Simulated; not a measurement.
# A bilayer of two InP sheets of the honeycomb type: two sheets slid over each other

How does the energy of a bilayer of two InP sheets of the honeycomb type (4 atoms in the cell) change over two coordinates at once? A grid of runs gives the map.

Program: an electronic-structure code. Level of theory: DFT PBE+D3(BJ), scalar-relativistic, plane waves, PAW. These are calculated values, not measurements.

7 further runs of the same task are left out: 7 set aside as unsound or not needed.

## 1. The structure to begin with

Symmetry: P3m1, No. 156, trigonal system. The conventional cell has a = 4.203 Å, b = 4.203 Å, c = 28.000 Å, α = 90.00°, β = 90.00°, γ = 120.00°. Around In (site symmetry 3m) lie 3 P at 2.48 Å. Around P (site symmetry 3m) lie 3 In at 2.48 Å.

Structure file:

```xyz
2
Lattice="4.2028 0.0000 0.0000 -2.1014 3.6397 0.0000 0.0000 0.0000 28.0000" Properties=species:S:1:pos:R:3 pbc="T T T"
In    0.0000    2.4265   14.2521
P     2.1014    1.2132   13.7479
```

This sheet was relaxed beforehand with the same method; its gap on the mesh is 1.14 eV.

## 2. The lower layer alone in the bilayer's cell

The cell repeats along c, and a dipole correction in the vacuum removes the field between the copies.

The input, input.yaml:

```yaml
crystal:
  lattice:
    - [4.2027845881, 0.0, 0.0]
    - [-2.1013922941, 3.6397182199, 0.0]
    - [0.0, 0.0, 18.5084778349]
  atoms:
    - { symbol: In, position: [0.3333333333, 0.6666666667, 0.2703754983] }
    - { symbol: P, position: [0.6666666667, 0.3333333333, 0.2431318253] }
basis:
  ecutwfc: 420
kpoints:
  mp_grid: { grid: [9, 9, 1] }
hamiltonian:
  xc: pbe
  pseudopotentials: { kind: paw, paw: { folder: soft_1 } }
  dispersion: d3bj
scf:
  occupations: { method: gaussian, width: 0.05 }
output:
  forces: true
  eigenvalues: true
efield:
  axis: 3
  dipole_correction: true
  ramp_width: 0.04
```

Launch:

```console
> dft run input.yaml --threads 1 --pin off --max-ram 3072MiB --backend cpu --events-out ev --progress --plain --runs-dir out
```

What it wrote (excerpt; [...] marks lines left out):

```text
[...]
SCF converged after 8 iterations
Free energy (F): -6353.463316 eV
[...]
E sigma→0 (E₀):  -6353.463316 eV
Fermi energy:    -2.485532 eV
Dipole field:    D = 0.055349 V/Å  (p = 0.086601 e·Å, saw-weighted, corrected)
Work function:   Φ+ = 4.0719 eV   Φ− = 5.0963 eV
Levels:          The Fermi level and band energies are counted from a zero that moves with the ramp; work functions are not
[...]
--- Forces (eV/Å), atoms counted from 1 ---
  atom   1  In    -0.00000000    -0.00000000     0.00080010
  atom   2  P      0.00000000     0.00000000    -0.00068107
[...]
--- Band table (eV; the first three rows and the last of 12) ---
  k-point 0: bands = ["-17.1362", "-17.0123", "-17.0123", "-16.9063", "-16.9063", "-13.1419", "-5.0287", "-3.2300", "-3.2300", "-1.9156", "0.4743", "1.9233", "1.9353"]
[...]
```

Wall time 4 s (1 thread of Intel Xeon Platinum 8488C (Sapphire Rapids), shared host); peak memory 0.45 GiB.

From the log: gap on the mesh 1.14 eV; ionisation potential 4.64 eV (top face), 5.67 eV (bottom face); electron affinity 3.50 eV (top face), 4.53 eV (bottom face); dipole along +c 0.087 e·Å per cell.

## 3. Setting up the map

Atoms count from 1 in the order of the input.

The upper layer of a bilayer is slid over the lower one; relaxed at each slide: nothing; the origin of the map has P4 above In1; the distance between the facing planes is held at 3.96 Å.

- slide of the upper layer along the first cell vector, from P4 above In1: 9 values from 0.000 to 0.889, periodic
- slide of the upper layer along the second cell vector, from P4 above In1: 9 values from 0.000 to 0.889, periodic

Nothing else is relaxed. Points are written as (first, second).

The two vectors of the plane (Å): (4.203, 0.000, 0.000); (-2.101, 3.640, 0.000).

Below, 8 of the grid's runs; all are launched alike.

## 4. The run at (4/9, 2/9) of the map's two axes

Edit input.yaml of step 2 so:

```diff
@@ -8,2 +8,4 @@
     - { symbol: P, position: [0.6666666667, 0.3333333333, 0.2431318253] }
+    - { symbol: In, position: [0.4444444444, 1.2222222222, 0.5115751776] }
+    - { symbol: P, position: [0.7777777778, 0.8888888889, 0.4843315046] }
 basis:
```

Launch:

```console
> dft run input.yaml --threads 1 --pin off --max-ram 3072MiB --backend cpu --events-out ev --progress --plain --runs-dir out
```

What it wrote (excerpt; [...] marks lines left out):

```text
Warning: RAYON_NUM_THREADS=1 ignored (pool sized by the plan → 1); use --threads N
[...]
Pseudopotentials: kind: paw
Pseudopotential: In, paw, valence charge 13, recommended cutoff 420 eV (normal), <dir>
Pseudopotential: P, paw, valence charge 5, recommended cutoff 420 eV (normal), <dir>
Functional definition: PBE
[...]
Crystal: 4 atoms, lattice volume = 283.123 Å³
Basis set: ecut = 420 eV, 5443 PW (Γ), exchange–correlation on 60×60×250 points (8 copies of the dense FFT grid, shifted against one another)
Bands: 22, of which v1, the nominal top of the filled ones, is band 18 counted from 1 (17 counted from 0)
Symmetry: 2 space group operations
Space group: Cm (ITA 8), of the structure as read, at distance tolerance 6.6e-5 Å
k-points: 25 of 81 (time reversal used)
[...]
SCF iter  10: F=-12707.134392 eV  HF=-12707.134392 eV  |F-HF|=3.48e-8  |Δ(HF+E_count)|=   2.44e-8  Δρ=2.23e-6  dr2=3.79e-8  ethr=2.78e-10  p=0.163 e·Å  D=1.04e-1 V/Å  ΔV_dip=-1.93 eV  dr2_dipole=9.70e-9  V_vac-E_F(+/−)=3.61/5.55 eV  ⟨swp⟩=8.8  Hψ=2961  notcnv=0
[...]
SCF converged after 10 iterations
Free energy (F): -12707.134392 eV
[...]
E sigma→0 (E₀):  -12707.134392 eV
Entropy (-TS):   -0.000000 eV (-0.000 meV/atom)
Fermi energy:    -0.385345 eV
Dipole field:    D = 0.104542 V/Å  (p = 0.163570 e·Å, saw-weighted, corrected)
Work function:   Φ+ = 3.6114 eV   Φ− = 5.5463 eV
Levels:          The Fermi level and band energies are counted from a zero that moves with the ramp; work functions are not
[...]
--- Forces (eV/Å), atoms counted from 1 ---
  atom   1  In     0.01788706     0.01032710     0.11654655
  atom   2  P     -0.00877846    -0.00506825     0.03051274
  atom   3  In     0.01593973     0.00920281    -0.05876439
  atom   4  P     -0.02505054    -0.01446294    -0.08831237
[...]
--- Band table (eV; the first three rows and the last of 25) ---
[... band rows left out ...]
[...]
```

It took 12 s on 1 thread of Intel Xeon Platinum 8488C (Sapphire Rapids), shared host; peak memory 0.53 GiB.

Read from this run: gap on the mesh 0.29 eV (a mesh can miss band crossings, so it may be none); dipole along +c 0.164 e·Å per cell.

## 5. Point (2/9, 8/9) of the map's two axes

Edit input.yaml of step 4 so:

```diff
@@ -8,4 +8,4 @@
     - { symbol: P, position: [0.6666666667, 0.3333333333, 0.2431318253] }
-    - { symbol: In, position: [0.4444444444, 1.2222222222, 0.5115751776] }
-    - { symbol: P, position: [0.7777777778, 0.8888888889, 0.4843315046] }
+    - { symbol: In, position: [0.2222222222, 1.8888888889, 0.5115751776] }
+    - { symbol: P, position: [0.5555555556, 1.5555555556, 0.4843315046] }
 basis:
```

Launch:

```console
> dft run input.yaml --threads 1 --pin off --max-ram 3072MiB --backend cpu --events-out ev --progress --plain --runs-dir out
```

What it wrote (excerpt; [...] marks lines left out):

```text
[...]
SCF converged after 9 iterations
Free energy (F): -12707.120022 eV
[...]
E sigma→0 (E₀):  -12707.119950 eV
Entropy (-TS):   -0.000143 eV (-0.036 meV/atom)
Fermi energy:    -0.367793 eV
Dipole field:    D = 0.109961 V/Å  (p = 0.172049 e·Å, saw-weighted, corrected)
Work function:   Φ+ = 3.5496 eV   Φ− = 5.5849 eV
Levels:          The Fermi level and band energies are counted from a zero that moves with the ramp; work functions are not
[...]
--- Forces (eV/Å), atoms counted from 1 ---
  atom   1  In     0.01833791    -0.00426830     0.11595793
  atom   2  P      0.03801863    -0.03193695     0.00398871
  atom   3  In     0.02084245    -0.00601275    -0.02489514
  atom   4  P     -0.07719511     0.04221648    -0.09500992
[...]
--- Band table (eV; the first three rows and the last of 41) ---
  k-point 0: bands = ["-15.5615", "-15.4396", "-15.4377", "-15.3334", "-15.3302", "-14.5361", "-14.4152", "-14.4143", "-14.3078", "-14.3072", "-11.5836", "-10.5424", "-3.5981", "-2.3336", "-1.6689", "-1.6658", "-0.6335", "-0.6326", "-0.3037", "0.7046", "2.0638", "3.4909"]
[...]
```

It took 15 s on 1 thread of Intel Xeon Platinum 8488C (Sapphire Rapids), shared host; peak memory 0.58 GiB.

From the log: gap on the mesh 0.14 eV (a mesh can miss band crossings, so it may be none); dipole along +c 0.172 e·Å per cell.

## 6. Changing settings: mp_grid.grid [3, 3, 1]

Edit input.yaml of step 5 so:

```diff
@@ -13,3 +13,3 @@
 kpoints:
-  mp_grid: { grid: [9, 9, 1] }
+  mp_grid: { grid: [3, 3, 1] }
 hamiltonian:
```

Launch:

```console
> dft run input.yaml --threads 1 --pin off --max-ram 3072MiB --backend cpu --events-out ev --progress --plain --runs-dir out
```

What it wrote (excerpt; [...] marks lines left out):

```text
Warning: RAYON_NUM_THREADS=1 ignored (pool sized by the plan → 1); use --threads N
[...]
[... 4 set-up lines as earlier in the session ...]
[...]
Crystal: 4 atoms, lattice volume = 283.123 Å³
Basis set: ecut = 420 eV, 5443 PW (Γ), exchange–correlation on 60×60×250 points (8 copies of the dense FFT grid, shifted against one another)
Bands: 22, of which v1, the nominal top of the filled ones, is band 18 counted from 1 (17 counted from 0)
Symmetry: 1 space group operations
Space group: P1 (ITA 1), of the structure as read, at distance tolerance 6.6e-5 Å
k-points: 5 of 9 (time reversal used)
[...]
SCF iter  11: F=-12706.656627 eV  HF=-12706.656627 eV  |F-HF|=8.03e-9  |Δ(HF+E_count)|=   7.00e-9  Δρ=7.09e-7  dr2=8.68e-9  ethr=2.78e-10  p=0.160 e·Å  D=1.02e-1 V/Å  ΔV_dip=-1.90 eV  dr2_dipole=3.48e-9  V_vac-E_F(+/−)=3.57/5.47 eV  ⟨swp⟩=7.8  Hψ=603  notcnv=0
[...]
SCF converged after 11 iterations
Free energy (F): -12706.656627 eV
[...]
E sigma→0 (E₀):  -12706.656487 eV
Entropy (-TS):   -0.000280 eV (-0.070 meV/atom)
Fermi energy:    -0.325517 eV
Dipole field:    D = 0.102414 V/Å  (p = 0.160241 e·Å, saw-weighted, corrected)
Work function:   Φ+ = 3.5726 eV   Φ− = 5.4682 eV
Levels:          The Fermi level and band energies are counted from a zero that moves with the ramp; work functions are not
[...]
--- Forces (eV/Å), atoms counted from 1 ---
  atom   1  In     0.01868798    -0.00322918     0.20324451
  atom   2  P      0.03837136    -0.03233113    -0.07542745
  atom   3  In     0.02116476    -0.00795099     0.05794139
  atom   4  P     -0.07822320     0.04350871    -0.18575724
[...]
--- Band table (eV; the first three rows and the last of 5) ---
[... band rows left out ...]
[...]
```

Wall time 2.7 s (1 thread of Intel Xeon Platinum 8488C (Sapphire Rapids), shared host); peak memory 0.43 GiB.

```csv
run,ending,energy change,gap (eV),force (eV/Å),cycles,time
step 5,converged,0,0.14,0.13,9,15 s
variant,converged,+115.8 meV/atom,0.19,0.21,11,2.7 s
```

Changing the k-point mesh moves the energy by +115.8 meV/atom, and the gap on the mesh goes from 0.14 to 0.19 eV and the largest force goes from 0.13 to 0.21 eV/Å. The energy is not variational in the mesh, so the sign tells nothing. A gap read on a mesh depends on which points the mesh holds, and a coarse mesh shifts the density too. Cost: 11 SCF cycles against 9, 2.7 s against 15 s. The variant is not converged in its settings.

## 7. The run at (8/9, 2/9) of the map's two axes

Edit input.yaml of step 5 so:

```diff
@@ -8,4 +8,4 @@
     - { symbol: P, position: [0.6666666667, 0.3333333333, 0.2431318253] }
-    - { symbol: In, position: [0.2222222222, 1.8888888889, 0.5115751776] }
-    - { symbol: P, position: [0.5555555556, 1.5555555556, 0.4843315046] }
+    - { symbol: In, position: [0.8888888889, 1.2222222222, 0.5115751776] }
+    - { symbol: P, position: [1.2222222222, 0.8888888889, 0.4843315046] }
 basis:
@@ -23,2 +23,6 @@
   eigenvalues: true
+  write_density: true
+  write_potential: true
+  elf: true
+  volumetric_format: npy
 efield:
```

Launch:

```console
> dft run input.yaml --threads 1 --pin off --max-ram 3072MiB --backend cpu --events-out ev --progress --plain --runs-dir out
```

What it wrote:

```text
[... 37 lines left out ...]
SCF 1 converged in 10 iterations: F = -12707.139192 eV  dr2 = 1.56e-8
WARN: The output density's exchange-correlation potential varies sharply where the density is thin. Do not read a vacuum level from v_tot or v_xc, or from such a field of the output density. On a cell that repeats whose density bears no net charge and no dipole along the vacuum's axis use v_es (v_loc + v_h of the components); under efield.dipole_correction with no amplitude use v_es + v_field, which holds any external_charges[].barrier, or the levels of the report's work_function block, which leave it out; under a non-zero efield.amplitude the vacuum is tilted and has no level; on a cell that repeats and bears such a dipole with no correction it is tilted too, and efield.dipole_correction with no amplitude gives each side of its ramp a level where efield: is served; in a cell that repeats whose density bears a net charge (total_charge, or a fill off its count) it is curved and has none; of a slab under crystal.periodic whose density bears no net charge use v_es, which has a level on each side, short of where the two are joined; of another it falls or rises all the way out and has none; of a slab beside external_charges read slab_vacuum_level instead, which it has where they leave it neutral. The grid or the basis barely resolves most such structure, and the values can differ between equally converged runs; as a rule a tighter scf.convergence.dr2_threshold does not remove it. Where the density itself ripples (under the LDA too) a higher basis.ecutwfc lessens it. The files hold the spikes' plane waves up to the density's cutoff. Files: v_tot_of_output_density and the like, and their columns of v_z.tsv (output.write_potential); v_xc_of_output_density and the like, and their columns of v_comp_z.tsv (output.write_potential_components). Measured: with its Gaussian average of σ = 0.25 Å subtracted twice, the exchange-correlation potential is over 0.1 eV at 3 of the grid points where the equally averaged density (valence and model cores) is under 1e-3 e/Å³, and 0.121 eV at the most among them, at an averaged density of 3.2e-8 e/Å³. The input density's (outcome.potential() and, of a run that writes arrays, v_tot and v_xc) is over 0.1 eV, so measured, at 1 points of its own thin density, 0.110 eV at the most. See output.write_potential in the manual, Limitations
SCF converged after 10 iterations
Free energy (F): -12707.139192 eV
Harris-Foulkes:  -12707.139192 eV  (|F-HF|=4.78e-9)
Internal energy: -12707.139172 eV  (E = F + TS)
E sigma→0 (E₀):  -12707.139182 eV
Entropy (-TS):   -0.000021 eV (-0.005 meV/atom)
Fermi energy:    -0.377979 eV
Dipole field:    D = 0.109357 V/Å  (p = 0.171104 e·Å, saw-weighted, corrected)
Work function:   Φ+ = 3.5598 eV   Φ− = 5.5839 eV
Levels:          The Fermi level and band energies are counted from a zero that moves with the ramp; work functions are not
--- Per-component energies (eV) ---
  E_band       = -375.545782
  E_kinetic    = 569.657743
  E_local      = -10849.627862  (includes V_loc(G=0)·N_el)
  E_nonlocal   = 718.990537
  E_hartree    = 5025.899163
  E_xc         = -428.590261
  E_vxc        = -296.457265  (∫ρ·V_xc dr)
  E_paw        = -9534.848003  (= ΣΔE_a)
  E_vpaw       = -569.485540  (= ΣTr[D̂ρ^β])
  E_aug_tail   = 0.000298  (compensation charges beyond the density's cutoff)
  E_efield     = 0.009356  (sawtooth field / dipole correction)
  E_vefield    = -0.422424  (∫n·V_field dr)
  E_ewald      = 1792.059331
  E_disp       = -0.689474  (pairwise vdW)
  E_smearing   = -0.000021  (= −TS)
  E_closure    = 0.000000  (closes the sum)
  Σ components = -12707.139192   (vs F -12707.139192, Δ=0.00e0)
--- Forces (eV/Å), atoms counted from 1 ---
  atom   1  In    -0.01991993     0.01430348     0.13356374
  atom   2  P      0.00926056     0.01358710     0.02297645
  atom   3  In    -0.01880693     0.01415802    -0.05400736
  atom   4  P      0.02946700    -0.04204827    -0.10253883
  max |Σ_I F_I| component: 5.99e-6 eV/Å
--- Band table (eV; the first three rows and the last of 41) ---
  k-point 0: bands = ["-15.5482", "-15.4264", "-15.4257", "-15.3198", "-15.3184", "-14.5391", "-14.4190", "-14.4180", "-14.3111", "-14.3108", "-11.5700", "-10.5481", "-3.5870", "-2.3364", "-1.6569", "-1.6515", "-0.6392", "-0.6369", "-0.2837", "0.6943", "2.0703", "3.5022"]
  k-point 1: bands = ["-15.5452", "-15.4283", "-15.4188", "-15.3211", "-15.3179", "-14.5361", "-14.4206", "-14.4112", "-14.3135", "-14.3093", "-11.4649", "-10.4432", "-3.6004", "-2.7312", "-2.2173", "-1.8574", "-1.4806", "-0.8419", "0.4730", "1.5137", "2.1925", "3.3308"]
  k-point 2: bands = ["-15.5435", "-15.4277", "-15.4032", "-15.3274", "-15.3113", "-14.5346", "-14.4197", "-14.3954", "-14.3199", "-14.3030", "-11.1630", "-10.1418", "-4.4524", "-3.4840", "-2.7833", "-2.2919", "-1.5967", "-1.2763", "0.9738", "2.0534", "2.1511", "3.4159"]
  k-point 40: bands = ["-15.5489", "-15.4178", "-15.3865", "-15.3356", "-15.2944", "-14.5409", "-14.4090", "-14.3782", "-14.3274", "-14.2869", "-10.4470", "-9.4262", "-6.1846", "-5.1792", "-3.2625", "-2.2484", "-2.0830", "-0.9287", "0.8902", "1.8506", "2.1333", "3.0412"]
```

Run time: 22 s. Hardware: 1 thread of Intel Xeon Platinum 8488C (Sapphire Rapids), shared host; peak memory 0.58 GiB.

This gives gap on the mesh 0.20 eV (a mesh can miss band crossings, so it may be none); dipole along +c 0.171 e·Å per cell.

Plane-averaged electrostatic potential energy of an electron across the slab, counted from the valence-band top:

z (Å), V (eV) and a bar:
```
     0.00       5.69 ##############################
     0.30       5.69 ##############################
     0.59       5.69 ##############################
     0.89       5.68 ##############################
     1.18       5.68 ##############################
     1.48       5.68 ##############################
     1.78       5.67 ##############################
     2.07       5.64 ##############################
     2.37       5.58 ##############################
     2.96       5.16 #############################
     3.26       4.49 ############################
     3.55       3.01 ##########################
     3.85      -0.31 ####################
     4.15      -5.41 ###########
     4.44      -9.78 ####
     4.74     -11.28 ##
     5.03      -9.42 #####
     5.33      -5.64 ###########
     5.63      -2.01 #################
     5.92       1.42 #######################
     6.22       3.24 ##########################
     6.51       4.00 ###########################
     6.81       4.32 ############################
     7.11       4.38 ############################
     7.40       4.17 ###########################
     8.00       2.17 ########################
     8.29      -0.99 ###################
     8.59      -6.03 ##########
     8.88     -10.54 ###
     9.18     -12.30 
     9.48     -10.67 ###
     9.77      -6.94 #########
    10.07      -3.30 ###############
    10.36       0.18 #####################
    10.66       2.12 ########################
    10.96       2.93 #########################
    11.25       3.31 ##########################
    11.55       3.50 ##########################
    11.85       3.58 ##########################
    12.14       3.63 ###########################
    12.44       3.64 ###########################
    13.03       3.66 ###########################
    13.33       3.66 ###########################
    13.62       3.66 ###########################
    13.92       3.66 ###########################
    14.21       3.66 ###########################
    14.51       3.66 ###########################
    14.81       3.66 ###########################
    15.10       3.66 ###########################
    15.40       3.66 ###########################
```

Density in a lattice plane of the grid's cell (edges 4.20 and 18.51 Å, at 0.222 of the third edge), which holds In.

Ten even steps from '0' (0.00 e/Å³) to '9' (7.47 e/Å³):
```
000000
000000
000000
000000
000000
000000
000000
000000
100002
600009
000000
000000
000000
000000
000000
000000
000000
000000
000000
000000
```
Columns run along the first of these edges and rows up along the second, over one cell in 6 and 20 even steps from the bottom left corner. Atoms in the plane (fractional): In at (0.89, 0.51).

ELF in the same plane.

Ten even steps from '0' (0.00) to '9' (0.90):
```
000000
000000
000000
000000
000000
000000
000000
221122
334422
036620
236622
001000
000221
214886
216637
106998
002774
000120
000000
000000
```
Columns run along the first of these edges and rows up along the second, over one cell in 6 and 20 even steps from the bottom left corner. Atoms in the plane (fractional): In at (0.89, 0.51).

Both are smooth fields of the valence electrons: close to the nuclei they are not physical.

Outside the cores ELF peaks at 0.93 beside P, off the lines to its neighbours, 1.0 Å from P; 0.88 on the P–In line, 0.9 Å from P.

## 8. Point (4/9, 8/9) of the map's two axes

Edit input.yaml of step 7 so:

```diff
@@ -8,4 +8,4 @@
     - { symbol: P, position: [0.6666666667, 0.3333333333, 0.2431318253] }
-    - { symbol: In, position: [0.8888888889, 1.2222222222, 0.5115751776] }
-    - { symbol: P, position: [1.2222222222, 0.8888888889, 0.4843315046] }
+    - { symbol: In, position: [0.4444444444, 1.8888888889, 0.5115751776] }
+    - { symbol: P, position: [0.7777777778, 1.5555555556, 0.4843315046] }
 basis:
@@ -23,6 +23,2 @@
   eigenvalues: true
-  write_density: true
-  write_potential: true
-  elf: true
-  volumetric_format: npy
 efield:
```

Launch:

```console
> dft run input.yaml --threads 1 --pin off --max-ram 3072MiB --backend cpu --events-out ev --progress --plain --runs-dir out
```

What it wrote (excerpt; [...] marks lines left out):

```text
[...]
SCF converged after 9 iterations
Free energy (F): -12707.087639 eV
[...]
E sigma→0 (E₀):  -12707.087626 eV
Entropy (-TS):   -0.000027 eV (-0.007 meV/atom)
Fermi energy:    -0.365411 eV
Dipole field:    D = 0.104032 V/Å  (p = 0.162772 e·Å, saw-weighted, corrected)
Work function:   Φ+ = 3.6091 eV   Φ− = 5.5346 eV
Levels:          The Fermi level and band energies are counted from a zero that moves with the ramp; work functions are not
[...]
--- Forces (eV/Å), atoms counted from 1 ---
  atom   1  In    -0.00000000     0.00268413     0.06271603
  atom   2  P      0.00000000    -0.05065252    -0.00848053
  atom   3  In     0.00000000    -0.00036173     0.00546394
  atom   4  P     -0.00000000     0.04832869    -0.05968356
[...]
--- Band table (eV; the first three rows and the last of 25) ---
  k-point 0: bands = ["-15.5158", "-15.3935", "-15.3921", "-15.2873", "-15.2849", "-14.5952", "-14.4706", "-14.4706", "-14.3650", "-14.3646", "-11.5360", "-10.5951", "-3.5452", "-2.3814", "-1.6238", "-1.6167", "-0.6859", "-0.6840", "-0.2747", "0.6555", "2.1265", "3.5272"]
[...]
```

Run time: 10 s. Hardware: 1 thread of Intel Xeon Platinum 8488C (Sapphire Rapids), shared host; peak memory 0.52 GiB.

Read from this run: gap on the mesh 0.19 eV (a mesh can miss band crossings, so it may be none); dipole along +c 0.163 e·Å per cell.

[end of part 1 of 2]
